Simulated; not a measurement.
**AcC: finding the volume of zero pressure**

The cell of AcC is brought to zero pressure in steps from a wide start, first on a coarse mesh.

Computed with an electronic-structure code (DFT PBE, scalar-relativistic, plane waves, PAW, unless a step's input says otherwise).

### 1 The system as given

Symmetry: F-43m, No. 216, cubic system. Conventional cell: a = 6.411 Å, b = 6.411 Å, c = 6.411 Å, α = 90.00°, β = 90.00°, γ = 90.00°. Ac (site symmetry -43m) has 4 C at 2.78 Å as nearest neighbours. Around C (site symmetry -43m) lie 4 Ac at 2.78 Å.

As a file:

```cif
data_structure
_symmetry_space_group_name_H-M 'F-43m'
_symmetry_Int_Tables_number 216
_cell_length_a 6.4111
_cell_length_b 6.4111
_cell_length_c 6.4111
_cell_angle_alpha 90.000
_cell_angle_beta 90.000
_cell_angle_gamma 90.000
_cell_volume 263.51
loop_
_atom_site_label
_atom_site_type_symbol
_atom_site_symmetry_multiplicity
_atom_site_Wyckoff_symbol
_atom_site_fract_x
_atom_site_fract_y
_atom_site_fract_z
_atom_site_occupancy
Ac1 Ac 4 a 0.00000 0.00000 0.00000 1
C1 C 4 d 0.25000 0.25000 0.75000 1
```

### 2 Coarse mesh, 32.94 Å³/atom

input.yaml reads:

```yaml
crystal:
  lattice:
    - [0.0, 3.2055507826, 3.2055507826]
    - [3.2055507826, 0.0, 3.2055507826]
    - [3.2055507826, 3.2055507826, 0.0]
  atoms:
    - { symbol: Ac, position: [0.0, 0.0, 0.0] }
    - { symbol: C, position: [0.25, 0.25, 0.25] }
basis:
  ecutwfc: 600
  ecutrho_ratio: 5
kpoints:
  mp_grid: { grid: [6, 6, 6] }
hamiltonian:
  xc: pbe
scf:
  occupations: { method: gaussian, width: 0.1 }
output:
  forces: true
  stress: true
  eigenvalues: true
```

The run is started by

```bash
$ dft run input.yaml --threads 2 --pin off --max-ram 4096MiB --backend cpu --events-out ev --progress --plain --runs-dir out
```

Output (excerpt; [...] marks lines left out):

```text
Warning: RAYON_NUM_THREADS=2 ignored (pool sized by the plan → 2); use --threads N
[...]
Pseudopotentials: kind: paw
Pseudopotential: Ac, paw, valence charge 21, recommended cutoff 590 eV (normal), Ac.paw
Pseudopotential: C, paw, valence charge 4, recommended cutoff 420 eV (normal), C.paw
Functional definition: PBE
[...]
Crystal: 2 atoms, lattice volume = 65.878 Å³
Basis set: ecut = 600 eV, 2133 PW (Γ), exchange–correlation on 90×90×90 points (8 copies of the dense FFT grid, shifted against one another)
Bands: 17, of which v1, the nominal top of the filled ones, is band 13 counted from 1 (12 counted from 0)
Symmetry: 24 space group operations
Space group: F-43m (ITA 216), of the structure as read, at distance tolerance 4.0e-5 Å
k-points: 16 of 216 (time reversal used)
[...]
SCF iter   1: F=—  HF=-16284.281257 eV  |F-HF|=—  |Δ(HF+E_count)|=         —  Δρ=3.78e-2  dr2=2.28e0  ethr=3.10e-3  ⟨swp⟩=10.1  Hψ=1969  notcnv=0
[...]
SCF iter   9: F=-16283.826395 eV  HF=-16283.826395 eV  |F-HF|=1.63e-8  |Δ(HF+E_count)|=   1.61e-7  Δρ=3.06e-6  dr2=5.86e-9  ethr=4.00e-10  ⟨swp⟩=8.4  Hψ=1577  notcnv=0
[...]
SCF converged after 9 iterations
Free energy (F): -16283.826395 eV
[...]
E sigma→0 (E₀):  -16283.819453 eV
Entropy (-TS):   -0.013885 eV (-6.943 meV/atom)
Fermi energy:    7.962374 eV
[...]
--- Forces (eV/Å), atoms counted from 1 ---
  atom   1  Ac     0.00000000    -0.00000000    -0.00000000
  atom   2  C     -0.00000000     0.00000000    -0.00000000
[...]
--- Stress (GPa, compression-positive) ---
       -7.823615       0.000000      -0.000000
        0.000000      -7.823615       0.000000
       -0.000000       0.000000      -7.823615
  P = ⅓ Tr σ = -7.8236 GPa (-78.236 kbar)
--- Band table (eV; the first three rows and the last of 16) ---
  k-point 0: bands = ["-65.6535", "-65.6535", "-65.6449", "-65.6449", "-65.6449", "-26.3978", "-5.9525", "-5.9525", "-5.9525", "-0.3820", "7.0192", "7.0192", "7.0192", "8.6472", "12.1679", "12.1679", "12.7944"]
[...]
```

Run time: 2.3 s. Hardware: 2 threads of Arm Neoverse V1, shared host; peak memory 0.42 GiB.

### 3 Coarse mesh, 31.29 Å³/atom

Edit input.yaml of step 2 so:

```diff
@@ -2,5 +2,5 @@
   lattice:
-    - [0.0, 3.2055507826, 3.2055507826]
-    - [3.2055507826, 0.0, 3.2055507826]
-    - [3.2055507826, 3.2055507826, 0.0]
+    - [0.0, 3.1512089153, 3.1512089153]
+    - [3.1512089153, 0.0, 3.1512089153]
+    - [3.1512089153, 3.1512089153, 0.0]
   atoms:
```

The run is started by

```bash
$ dft run input.yaml --threads 2 --pin off --max-ram 4096MiB --backend cpu --events-out ev --progress --plain --runs-dir out
```

Output (excerpt; [...] marks lines left out):

```text
[...]
SCF converged after 9 iterations
Free energy (F): -16283.971934 eV
[...]
E sigma→0 (E₀):  -16283.965516 eV
Entropy (-TS):   -0.012836 eV (-6.418 meV/atom)
Fermi energy:    8.522009 eV
[...]
--- Forces (eV/Å), atoms counted from 1 ---
  atom   1  Ac     0.00000000    -0.00000000     0.00000000
  atom   2  C     -0.00000000     0.00000000    -0.00000000
[...]
--- Stress (GPa, compression-positive) ---
       -6.257211       0.000000      -0.000000
        0.000000      -6.257211       0.000000
       -0.000000       0.000000      -6.257211
  P = ⅓ Tr σ = -6.2572 GPa (-62.572 kbar)
--- Band table (eV; the first three rows and the last of 16) ---
  k-point 0: bands = ["-64.8817", "-64.8817", "-64.8731", "-64.8731", "-64.8731", "-25.6594", "-5.2171", "-5.2171", "-5.2171", "0.0898", "7.4891", "7.4891", "7.4891", "9.2627", "12.8859", "12.8859", "13.4545"]
[...]
```

Wall time 2.2 s (2 threads of Arm Neoverse V1, shared host); peak memory 0.43 GiB.

### 4 Coarse mesh, 29.73 Å³/atom

Edit input.yaml of step 3 so:

```diff
@@ -2,5 +2,5 @@
   lattice:
-    - [0.0, 3.1512089153, 3.1512089153]
-    - [3.1512089153, 0.0, 3.1512089153]
-    - [3.1512089153, 3.1512089153, 0.0]
+    - [0.0, 3.0977882746, 3.0977882746]
+    - [3.0977882746, 0.0, 3.0977882746]
+    - [3.0977882746, 3.0977882746, 0.0]
   atoms:
```

The run is started by

```bash
$ dft run input.yaml --threads 2 --pin off --max-ram 4096MiB --backend cpu --events-out ev --progress --plain --runs-dir out
```

Output (excerpt; [...] marks lines left out):

```text
[...]
SCF converged after 9 iterations
Free energy (F): -16284.075717 eV
[...]
E sigma→0 (E₀):  -16284.069713 eV
Entropy (-TS):   -0.012007 eV (-6.004 meV/atom)
Fermi energy:    9.111619 eV
[...]
--- Forces (eV/Å), atoms counted from 1 ---
  atom   1  Ac     0.00000000    -0.00000000     0.00000000
  atom   2  C     -0.00000000     0.00000000    -0.00000000
[...]
--- Stress (GPa, compression-positive) ---
       -4.280493      -0.000000      -0.000000
       -0.000000      -4.280493       0.000000
       -0.000000       0.000000      -4.280493
  P = ⅓ Tr σ = -4.2805 GPa (-42.805 kbar)
--- Band table (eV; the first three rows and the last of 16) ---
  k-point 0: bands = ["-64.0837", "-64.0837", "-64.0751", "-64.0751", "-64.0751", "-24.8995", "-4.4565", "-4.4565", "-4.4565", "0.5894", "7.9811", "7.9811", "7.9811", "9.9021", "13.6328", "13.6328", "14.1367"]
[...]
```

Wall time 2.2 s (2 threads of Arm Neoverse V1, shared host); peak memory 0.42 GiB.

### 5 Coarse mesh, 28.24 Å³/atom

Edit input.yaml of step 4 so:

```diff
@@ -2,5 +2,5 @@
   lattice:
-    - [0.0, 3.0977882746, 3.0977882746]
-    - [3.0977882746, 0.0, 3.0977882746]
-    - [3.0977882746, 3.0977882746, 0.0]
+    - [0.0, 3.0452732434, 3.0452732434]
+    - [3.0452732434, 0.0, 3.0452732434]
+    - [3.0452732434, 3.0452732434, 0.0]
   atoms:
```

The run is started by

```bash
$ dft run input.yaml --threads 2 --pin off --max-ram 4096MiB --backend cpu --events-out ev --progress --plain --runs-dir out
```

Output (excerpt; [...] marks lines left out):

```text
[...]
SCF converged after 9 iterations
Free energy (F): -16284.133431 eV
[...]
E sigma→0 (E₀):  -16284.127726 eV
Entropy (-TS):   -0.011410 eV (-5.705 meV/atom)
Fermi energy:    9.733300 eV
[...]
--- Forces (eV/Å), atoms counted from 1 ---
  atom   1  Ac     0.00000000    -0.00000000     0.00000000
  atom   2  C     -0.00000000     0.00000000     0.00000000
[...]
--- Stress (GPa, compression-positive) ---
       -1.836757       0.000000      -0.000000
        0.000000      -1.836757       0.000000
       -0.000000       0.000000      -1.836757
  P = ⅓ Tr σ = -1.8368 GPa (-18.368 kbar)
--- Band table (eV; the first three rows and the last of 16) ---
  k-point 0: bands = ["-63.2589", "-63.2589", "-63.2504", "-63.2504", "-63.2504", "-24.1182", "-3.6699", "-3.6699", "-3.6699", "1.1194", "8.4962", "8.4962", "8.4962", "10.5660", "14.4099", "14.4099", "14.8417"]
[...]
```

Run time: 2.1 s. Hardware: 2 threads of Arm Neoverse V1, shared host; peak memory 0.41 GiB.

### 6 Coarse mesh, 27.35 Å³/atom

Edit input.yaml of step 5 so:

```diff
@@ -2,5 +2,5 @@
   lattice:
-    - [0.0, 3.0452732434, 3.0452732434]
-    - [3.0452732434, 0.0, 3.0452732434]
-    - [3.0452732434, 3.0452732434, 0.0]
+    - [0.0, 3.0129556806, 3.0129556806]
+    - [3.0129556806, 0.0, 3.0129556806]
+    - [3.0129556806, 3.0129556806, 0.0]
   atoms:
```

The run is started by

```bash
$ dft run input.yaml --threads 2 --pin off --max-ram 4096MiB --backend cpu --events-out ev --progress --plain --runs-dir out
```

Output (excerpt; [...] marks lines left out):

```text
[...]
SCF converged after 9 iterations
Free energy (F): -16284.144147 eV
[...]
E sigma→0 (E₀):  -16284.138575 eV
Entropy (-TS):   -0.011143 eV (-5.572 meV/atom)
Fermi energy:    10.138463 eV
[...]
--- Forces (eV/Å), atoms counted from 1 ---
  atom   1  Ac    -0.00000000    -0.00000000     0.00000000
  atom   2  C     -0.00000000    -0.00000000     0.00000000
[...]
--- Stress (GPa, compression-positive) ---
       -0.048417       0.000000      -0.000000
        0.000000      -0.048417       0.000000
       -0.000000       0.000000      -0.048417
  P = ⅓ Tr σ = -0.0484 GPa (-0.484 kbar)
--- Band table (eV; the first three rows and the last of 16) ---
  k-point 0: bands = ["-62.7305", "-62.7305", "-62.7220", "-62.7220", "-62.7220", "-23.6199", "-3.1653", "-3.1653", "-3.1653", "1.4669", "8.8299", "8.8299", "8.8299", "10.9931", "14.9108", "14.9108", "15.2937"]
[...]
```

It took 2 s on 2 threads of Arm Neoverse V1, shared host; peak memory 0.41 GiB.

### 7 Fine mesh, 27.35 Å³/atom

Edit input.yaml of step 6 so:

```diff
@@ -12,3 +12,3 @@
 kpoints:
-  mp_grid: { grid: [6, 6, 6] }
+  mp_grid: { grid: [12, 12, 12] }
 hamiltonian:
@@ -21 +21,11 @@
   eigenvalues: true
+  write_density: true
+  write_potential: true
+  elf: true
+  volumetric_format: npy
+checkpoint:
+  read: start.run
+  write: ck
+  compress: false
+  write_wavefunctions: false
+  write_every: 100000
```

The run is started by

```bash
$ dft run input.yaml --threads 2 --pin off --max-ram 4096MiB --backend cpu --events-out ev --progress --plain --runs-dir out
```

Output (excerpt; [...] marks lines left out):

```text
[...]
SCF converged after 6 iterations
Free energy (F): -16284.151062 eV
[...]
E sigma→0 (E₀):  -16284.146671 eV
Entropy (-TS):   -0.008782 eV (-4.391 meV/atom)
Fermi energy:    10.084013 eV
[...]
--- Forces (eV/Å), atoms counted from 1 ---
  atom   1  Ac     0.00000000    -0.00000000     0.00000000
  atom   2  C     -0.00000000     0.00000000     0.00000000
[...]
--- Stress (GPa, compression-positive) ---
       -0.165757       0.000000       0.000000
        0.000000      -0.165757       0.000000
       -0.000000       0.000000      -0.165757
  P = ⅓ Tr σ = -0.1658 GPa (-1.658 kbar)
--- Band table (eV; the first three rows and the last of 72) ---
  k-point 0: bands = ["-62.7326", "-62.7326", "-62.7239", "-62.7239", "-62.7239", "-23.6200", "-3.1650", "-3.1650", "-3.1650", "1.4601", "8.8251", "8.8251", "8.8251", "10.9911", "14.9110", "14.9110", "15.2935"]
[...]
```

Run time: 11 s. Hardware: 2 threads of Arm Neoverse V1, shared host; peak memory 0.51 GiB.

start.run is the saved state of the run that this one goes on from; the log says what is read from it.

### 8 Fine mesh, 27.24 Å³/atom

input.yaml reads:

```yaml
crystal:
  lattice:
    - [0.0, 3.0089330381, 3.0089330381]
    - [3.0089330381, 0.0, 3.0089330381]
    - [3.0089330381, 3.0089330381, 0.0]
  atoms:
    - { symbol: Ac, position: [0.0, 0.0, 0.0] }
    - { symbol: C, position: [0.25, 0.25, 0.25] }
basis:
  ecutwfc: 600
  ecutrho_ratio: 5
kpoints:
  mp_grid: { grid: [12, 12, 12] }
hamiltonian:
  xc: pbe
scf:
  occupations: { method: gaussian, width: 0.1 }
output:
  forces: true
  stress: true
  eigenvalues: true
```

The run is started by

```bash
$ dft run input.yaml --threads 2 --pin off --max-ram 4096MiB --backend cpu --events-out ev --progress --plain --runs-dir out
```

Output (excerpt; [...] marks lines left out):

```text
Warning: RAYON_NUM_THREADS=2 ignored (pool sized by the plan → 2); use --threads N
[...]
Pseudopotentials: kind: paw
Pseudopotential: Ac, paw, valence charge 21, recommended cutoff 590 eV (normal), Ac.paw
Pseudopotential: C, paw, valence charge 4, recommended cutoff 420 eV (normal), C.paw
Functional definition: PBE
[...]
Crystal: 2 atoms, lattice volume = 54.484 Å³
Basis set: ecut = 600 eV, 1837 PW (Γ), exchange–correlation on 80×80×80 points (8 copies of the dense FFT grid, shifted against one another)
Bands: 17, of which v1, the nominal top of the filled ones, is band 13 counted from 1 (12 counted from 0)
Symmetry: 24 space group operations
Space group: F-43m (ITA 216), of the structure as read, at distance tolerance 3.8e-5 Å
k-points: 72 of 1728 (time reversal used)
[...]
SCF iter   1: F=—  HF=-16284.796653 eV  |F-HF|=—  |Δ(HF+E_count)|=         —  Δρ=4.99e-2  dr2=2.93e0  ethr=3.10e-3  ⟨swp⟩=9.4  Hψ=8595  notcnv=0
[...]
SCF iter   9: F=-16284.151126 eV  HF=-16284.151126 eV  |F-HF|=8.06e-9  |Δ(HF+E_count)|=   9.34e-8  Δρ=2.59e-6  dr2=2.84e-9  ethr=4.00e-10  ⟨swp⟩=7.5  Hψ=6666  notcnv=0
[...]
SCF converged after 9 iterations
Free energy (F): -16284.151126 eV
[...]
E sigma→0 (E₀):  -16284.146753 eV
Entropy (-TS):   -0.008747 eV (-4.373 meV/atom)
Fermi energy:    10.135778 eV
[...]
--- Forces (eV/Å), atoms counted from 1 ---
  atom   1  Ac     0.00000000     0.00000000     0.00000000
  atom   2  C     -0.00000000     0.00000000     0.00000000
[...]
--- Stress (GPa, compression-positive) ---
        0.070855      -0.000000      -0.000000
        0.000000       0.070855       0.000000
       -0.000000       0.000000       0.070855
  P = ⅓ Tr σ = 0.0709 GPa (0.709 kbar)
--- Band table (eV; the first three rows and the last of 72) ---
  k-point 0: bands = ["-62.6657", "-62.6657", "-62.6570", "-62.6570", "-62.6570", "-23.5570", "-3.1011", "-3.1011", "-3.1011", "1.5046", "8.8675", "8.8675", "8.8675", "11.0452", "14.9746", "14.9746", "15.3507"]
[...]
```

Wall time 9.3 s (2 threads of Arm Neoverse V1, shared host); peak memory 0.5 GiB.

### 9 Pressure against volume

```
    mesh  volume (Å³/atom)  pressure (GPa)  gap on the mesh
   6×6×6            32.939           -7.82     none (metal)
   6×6×6            31.292           -6.26     none (metal)
   6×6×6            29.727           -4.28     none (metal)
   6×6×6            28.241           -1.84     none (metal)
   6×6×6            27.351           -0.05     none (metal)
12×12×12            27.351           -0.17     none (metal)
12×12×12            27.242            0.07     none (metal)
```

### 10 Summary of results

```
                   quantity                                                                      value
relaxed cell (conventional)  a = 6.018 Å, b = 6.018 Å, c = 6.018 Å, α = 90.00°, β = 90.00°, γ = 90.00°
                     volume                                                              27.24 Å³/atom
              pressure left                                                                   0.07 GPa
            gap on the mesh                                                               none (metal)
```

In words: 7 runs bring the pressure to 0.07 GPa, at 83 % of the first volume. These runs have no spin-orbit coupling; with Ac it would split and shift bands.
